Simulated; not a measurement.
**BiAs: what the functional changes**

Aim: hold the geometry of BiAs and change the functional (LDA, PBEsol, r²SCAN), with LAPW and PAW, to see how pressure and electronic structure move. Some runs scale the volume too.

Program: an electronic-structure code. Level of theory: DFT, scalar-relativistic, functionals as named in each step. These are calculated values, not measurements.

1 further run of the same task is left out (set aside as unsound or not needed).

**1. The starting structure**

Symmetry: F-43m, No. 216, cubic system. The conventional cell has a = 6.706 Å, b = 6.706 Å, c = 6.706 Å, α = 90.00°, β = 90.00°, γ = 90.00°. Around Bi (site symmetry -43m) lie 4 As at 2.90 Å. As (site symmetry -43m) is surrounded by 4 Bi at 2.90 Å.

As a file:

```cif
data_structure
_symmetry_space_group_name_H-M 'P 1'
_symmetry_Int_Tables_number 1
_cell_length_a 4.7416
_cell_length_b 4.7416
_cell_length_c 4.7416
_cell_angle_alpha 60.000
_cell_angle_beta 60.000
_cell_angle_gamma 60.000
_cell_volume 75.38
loop_
_atom_site_label
_atom_site_type_symbol
_atom_site_fract_x
_atom_site_fract_y
_atom_site_fract_z
_atom_site_occupancy
Bi1 Bi 0.00000 0.00000 0.00000 1
As1 As 0.25000 0.25000 0.25000 1
```

Atoms are numbered in the order of the input: Bi1, As2.

**2. LDA, LAPW**

The input, input.yaml:

```yaml
crystal:
  lattice:
    - [0.0, 3.352852629, 3.352852629]
    - [3.352852629, 0.0, 3.352852629]
    - [3.352852629, 3.352852629, 0.0]
  atoms:
    - { symbol: Bi, position: [0.0, 0.0, 0.0] }
    - { symbol: As, position: [0.25, 0.25, 0.25] }
kpoints:
  mp_grid: { grid: [10, 10, 10] }
  band_path:
    path:
      - [0.0, 0.0, 0.0]
      - [-0.5, -0.5, 0.0]
      - [-0.375, -0.375, 0.25]
      - [-0.375, 0.0, 0.375]
      - [0.0, 0.0, 0.0]
      - [0.0, 0.0, 0.5]
      - [-0.5, -0.25, 0.25]
      - [-0.5, -0.5, 0.0]
    npoints: 5
scf:
  occupations: { method: fermi_dirac, width: 0.03 }
hamiltonian:
  xc: lda
  pseudopotentials: { kind: all_electron, lapw: { basis_error: 0.001 } }
output:
  forces: true
  stress: true
  eigenvalues: true
```

The log of the run (excerpt; [...] marks lines left out):

```text
LAPW: plane waves up to 7.603 Å⁻¹, error target 1.0e-3 eV per atom; small_component_spin mean_spin; As in spheres of 1.388 Å, 23 of its electrons in bands, Dirac shells []; Bi in spheres of 1.516 Å, 37 of its electrons in bands, Dirac shells []
[...]
Pseudopotentials: kind: all_electron
Pseudopotential: Bi, LAPW, valence charge 37, Koelling and Harmon's equation, gaussian nucleus
Pseudopotential: As, LAPW, valence charge 23, Koelling and Harmon's equation, gaussian nucleus
Functional definition: SPW92
[...]
Crystal: 2 atoms, lattice volume = 75.383 Å³
Basis set: ecut = 220.254977926835 eV, 537 PW (Γ), exchange–correlation at level 2
Bands: 36, of which v1, the nominal top of the filled ones, is band 30 counted from 1 (29 counted from 0)
Symmetry: 24 space group operations
Space group: F-43m (ITA 216), of the structure as read, at distance tolerance 4.2e-5 Å
k-points: 47 of 1000 (time reversal used)
[...]
SCF iter   1: F=—  HF=-646836.631194 eV  |F-HF|=—  |Δ(HF+E_count)|=         —  Δρ=2.13e-2  dr2=8.53e-1  ethr=1.42e-3  ⟨swp⟩=2.0  Hψ=10499  notcnv=0
[...]
the basis was enlarged: its passes take 46.9 KiB over the memory plan, 1 of 1 planned eigensolver slots
[...]
SCF iter   8: F=-646836.412146 eV  HF=-646836.412146 eV  |F-HF|=1.02e-8  |Δ(HF+E_count)|=   5.92e-7  Δρ=7.52e-6  dr2=3.21e-8  ethr=1.45e-9  ⟨swp⟩=2.9  Hψ=5146  notcnv=0
[...]
NSCF: frozen V_eff on 36 k-points
SCF converged after 8 iterations
Free energy (F): -646836.412146 eV
[...]
E sigma→0 (E₀):  -646836.410451 eV
Entropy (-TS):   -0.003391 eV (-1.695 meV/atom)
Fermi energy:    8.014629 eV
[...]
--- Forces (eV/Å), atoms counted from 1 ---
  atom   1  Bi     0.00000000    -0.00000000     0.00000000
  atom   2  As    -0.00000000     0.00000000    -0.00000000
[...]
--- Stress (GPa, compression-positive) ---
       -2.827134      -0.000000      -0.000000
       -0.000000      -2.827134       0.000000
       -0.000000       0.000000      -2.827134
  P = ⅓ Tr σ = -2.8271 GPa (-28.271 kbar)
--- Band table (eV; the first three rows and the last of 47) ---
[...]
```

Run time: 19 s. Hardware: 1 thread, shared host.

Read from it: pressure -2.83 GPa; no gap.

**3. LDA, PAW**

Changes to input.yaml since step 2:

```diff
@@ -25,3 +25,3 @@
   xc: lda
-  pseudopotentials: { kind: all_electron, lapw: { basis_error: 0.001 } }
+  pseudopotentials: { kind: paw }
 output:
@@ -30 +30,2 @@
   eigenvalues: true
+  efg: { contact_densities: true }
```

The log of the run (excerpt; [...] marks lines left out):

```text
Bi: output.efg is read without spin–orbit coupling, which moves field gradients at and beside such atoms by some per cent and up to a factor of two; PAW files take it under magnetization.noncollinear and magnetization.spin_orbit
[...]
Pseudopotentials: kind: paw
Pseudopotential: Bi, paw, valence charge 15, recommended cutoff 420 eV (normal)
Pseudopotential: As, paw, valence charge 15, recommended cutoff 420 eV (normal)
[... 1 set-up line as earlier in the session ...]
[...]
Crystal: 2 atoms, lattice volume = 75.383 Å³
Basis set: ecut = 420 eV, 1459 PW (Γ)
Bands: 19, of which v1, the nominal top of the filled ones, is band 15 counted from 1 (14 counted from 0)
[... 2 set-up lines as earlier in the session ...]
k-points: 47 of 1000 (time reversal used)
[...]
  atom   1  Bi    -0.00000000     0.00000000     0.00000000
  atom   2  As     0.00000000    -0.00000000     0.00000000
[...]
--- Stress (GPa, compression-positive) ---
       -2.842383       0.000000      -0.000000
        0.000000      -2.842383       0.000000
       -0.000000       0.000000      -2.842383
  P = ⅓ Tr σ = -2.8424 GPa (-28.424 kbar)
--- PAW observables at the nuclei: V_zz in 10²¹ V/m², potentials from the cell's mean, atoms counted from 1 ---
  atom   1  Bi V_zz =    +0.000000   η = 0.0000   by run symmetry: forbidden
            electrostatic potential = -17825.534223 V   contact ρ = 17837660.204219 e/Å³
  atom   2  As V_zz =    -0.000000   η = 0.0000   by run symmetry: forbidden
            electrostatic potential = -4513.066070 V   contact ρ = 234377.569082 e/Å³
--- Band table (eV; the first three rows and the last of 47) ---
  k-point 0: bands = ["-29.3981", "-29.3981", "-29.3981", "-29.3946", "-29.3946", "-16.6392", "-16.6392", "-16.6392", "-16.6186", "-16.6186", "-6.7029", "-0.9268", "4.6403", "4.6403", "4.6403", "7.1007", "7.1007", "7.1007", "9.9857"]
[...]
```

Wall time 6.4 s (1 thread, shared host).

This run gives: pressure -2.84 GPa; no gap.

**4. LDA, LAPW, volume × 1.04**

The input, input.yaml:

```yaml
crystal:
  lattice:
    - [0.0, 3.3969741707, 3.3969741707]
    - [3.3969741707, 0.0, 3.3969741707]
    - [3.3969741707, 3.3969741707, 0.0]
  atoms:
    - { symbol: Bi, position: [0.0, 0.0, 0.0] }
    - { symbol: As, position: [0.25, 0.25, 0.25] }
kpoints:
  mp_grid: { grid: [10, 10, 10] }
scf:
  occupations: { method: fermi_dirac, width: 0.03 }
hamiltonian:
  xc: lda
  pseudopotentials: { kind: all_electron, lapw: { basis_error: 0.001 } }
output:
  forces: true
  stress: true
  eigenvalues: true
```

The log of the run (excerpt; [...] marks lines left out):

```text
LAPW: plane waves up to 7.472 Å⁻¹, error target 1.0e-3 eV per atom; small_component_spin mean_spin; As in spheres of 1.405 Å, 23 of its electrons in bands, Dirac shells []; Bi in spheres of 1.537 Å, 37 of its electrons in bands, Dirac shells []
[...]
[... 4 set-up lines as earlier in the session ...]
[...]
Crystal: 2 atoms, lattice volume = 78.398 Å³
Basis set: ecut = 212.7301590830226 eV, 537 PW (Γ), exchange–correlation at level 2
Bands: 36, of which v1, the nominal top of the filled ones, is band 30 counted from 1 (29 counted from 0)
[... 1 set-up line as earlier in the session ...]
Space group: F-43m (ITA 216), of the structure as read, at distance tolerance 4.3e-5 Å
[...]
SCF iter   1: F=—  HF=-646836.570029 eV  |F-HF|=—  |Δ(HF+E_count)|=         —  Δρ=2.11e-2  dr2=8.93e-1  ethr=1.49e-3  ⟨swp⟩=2.0  Hψ=10488  notcnv=0
[...]
the basis was enlarged: its passes take 46.9 KiB over the memory plan, 1 of 1 planned eigensolver slots
[...]
SCF iter   8: F=-646836.347442 eV  HF=-646836.347442 eV  |F-HF|=4.05e-8  |Δ(HF+E_count)|=   2.94e-7  Δρ=8.48e-6  dr2=8.54e-8  ethr=1.23e-9  ⟨swp⟩=2.2  Hψ=5048  notcnv=0
[...]
SCF converged after 8 iterations
Free energy (F): -646836.347442 eV
[...]
E sigma→0 (E₀):  -646836.345557 eV
Entropy (-TS):   -0.003770 eV (-1.885 meV/atom)
Fermi energy:    7.498107 eV
[...]
--- Forces (eV/Å), atoms counted from 1 ---
  atom   1  Bi     0.00000000    -0.00000000     0.00000000
  atom   2  As    -0.00000000     0.00000000     0.00000000
[...]
--- Stress (GPa, compression-positive) ---
       -3.996102       0.000000      -0.000000
        0.000000      -3.996102       0.000000
       -0.000000       0.000000      -3.996102
  P = ⅓ Tr σ = -3.9961 GPa (-39.961 kbar)
--- Band table (eV; the first three rows and the last of 47) ---
[...]
```

Run time: 17 s. Hardware: 1 thread, shared host.

In short: pressure -4.00 GPa; no gap.

**5. LDA, PAW, volume × 1.04**

Changes to input.yaml since step 4:

```diff
@@ -14,3 +14,3 @@
   xc: lda
-  pseudopotentials: { kind: all_electron, lapw: { basis_error: 0.001 } }
+  pseudopotentials: { kind: paw }
 output:
@@ -19 +19,2 @@
   eigenvalues: true
+  efg: { contact_densities: true }
```

The log of the run (excerpt; [...] marks lines left out):

```text
Bi: output.efg is read without spin–orbit coupling, which moves field gradients at and beside such atoms by some per cent and up to a factor of two; PAW files take it under magnetization.noncollinear and magnetization.spin_orbit
[...]
[... 4 set-up lines as earlier in the session ...]
[...]
Crystal: 2 atoms, lattice volume = 78.398 Å³
Basis set: ecut = 420 eV, 1471 PW (Γ)
Bands: 19, of which v1, the nominal top of the filled ones, is band 15 counted from 1 (14 counted from 0)
[... 2 set-up lines as earlier in the session ...]
k-points: 47 of 1000 (time reversal used)
[...]
  atom   1  Bi    -0.00000000     0.00000000     0.00000000
  atom   2  As     0.00000000    -0.00000000    -0.00000000
[...]
--- Stress (GPa, compression-positive) ---
       -4.010207       0.000000      -0.000000
       -0.000000      -4.010207       0.000000
       -0.000000       0.000000      -4.010207
  P = ⅓ Tr σ = -4.0102 GPa (-40.102 kbar)
--- PAW observables at the nuclei: V_zz in 10²¹ V/m², potentials from the cell's mean, atoms counted from 1 ---
  atom   1  Bi V_zz =    +0.000000   η = 0.0000   by run symmetry: forbidden
            electrostatic potential = -17825.010145 V   contact ρ = 17837657.765926 e/Å³
  atom   2  As V_zz =    +0.000000   η = 0.0000   by run symmetry: forbidden
            electrostatic potential = -4512.553954 V   contact ρ = 234377.700512 e/Å³
--- Band table (eV; the first three rows and the last of 47) ---
  k-point 0: bands = ["-29.8190", "-29.8190", "-29.8190", "-29.8161", "-29.8161", "-17.0610", "-17.0610", "-17.0610", "-17.0442", "-17.0442", "-6.9302", "-1.5311", "4.2547", "4.2547", "4.2547", "6.6577", "6.6577", "6.6577", "9.5199"]
[...]
```

It took 4.6 s on 1 thread, shared host.

In short: pressure -4.01 GPa; no gap.

**6. PBEsol, LAPW**

The input, input.yaml:

```yaml
crystal:
  lattice:
    - [0.0, 3.352852629, 3.352852629]
    - [3.352852629, 0.0, 3.352852629]
    - [3.352852629, 3.352852629, 0.0]
  atoms:
    - { symbol: Bi, position: [0.0, 0.0, 0.0] }
    - { symbol: As, position: [0.25, 0.25, 0.25] }
kpoints:
  mp_grid: { grid: [10, 10, 10] }
  band_path:
    path:
      - [0.0, 0.0, 0.0]
      - [-0.5, -0.5, 0.0]
      - [-0.375, -0.375, 0.25]
      - [-0.375, 0.0, 0.375]
      - [0.0, 0.0, 0.0]
      - [0.0, 0.0, 0.5]
      - [-0.5, -0.25, 0.25]
      - [-0.5, -0.5, 0.0]
    npoints: 5
scf:
  occupations: { method: fermi_dirac, width: 0.03 }
hamiltonian:
  xc: pbesol
  pseudopotentials: { kind: all_electron, lapw: { basis_error: 0.001 } }
output:
  forces: true
  stress: true
  eigenvalues: true
```

The log of the run (excerpt; [...] marks lines left out):

```text
LAPW: plane waves up to 7.600 Å⁻¹, error target 1.0e-3 eV per atom; small_component_spin mean_spin; As in spheres of 1.388 Å, 23 of its electrons in bands, Dirac shells []; Bi in spheres of 1.516 Å, 37 of its electrons in bands, Dirac shells []
[...]
[... 3 set-up lines as earlier in the session ...]
Functional definition: PBEsol
[...]
Crystal: 2 atoms, lattice volume = 75.383 Å³
Basis set: ecut = 220.07108514727975 eV, 537 PW (Γ), exchange–correlation at level 2
Bands: 36, of which v1, the nominal top of the filled ones, is band 30 counted from 1 (29 counted from 0)
[... 2 set-up lines as earlier in the session ...]
[...]
the basis was enlarged: its passes take 47.6 KiB over the memory plan, 1 of 1 planned eigensolver slots
[...]
SCF iter   8: F=-647031.688039 eV  HF=-647031.688039 eV  |F-HF|=8.25e-8  |Δ(HF+E_count)|=   2.77e-6  Δρ=9.88e-6  dr2=6.81e-8  ethr=2.46e-9  ⟨swp⟩=3.0  Hψ=5279  notcnv=0
[...]
NSCF: frozen V_eff on 36 k-points
SCF converged after 8 iterations
Free energy (F): -647031.688039 eV
[...]
E sigma→0 (E₀):  -647031.686381 eV
Entropy (-TS):   -0.003316 eV (-1.658 meV/atom)
Fermi energy:    8.216020 eV
[...]
--- Forces (eV/Å), atoms counted from 1 ---
  atom   1  Bi     0.00000000    -0.00000000     0.00000000
  atom   2  As    -0.00000000     0.00000000     0.00000000
[...]
--- Stress (GPa, compression-positive) ---
       -1.822947      -0.000000      -0.000000
       -0.000000      -1.822947       0.000000
       -0.000000       0.000000      -1.822947
  P = ⅓ Tr σ = -1.8229 GPa (-18.229 kbar)
--- Band table (eV; the first three rows and the last of 47) ---
[...]
```

It took 20 s on 1 thread, shared host.

This run gives: pressure -1.82 GPa; no gap.

(Part 1 of 2 ends here.)
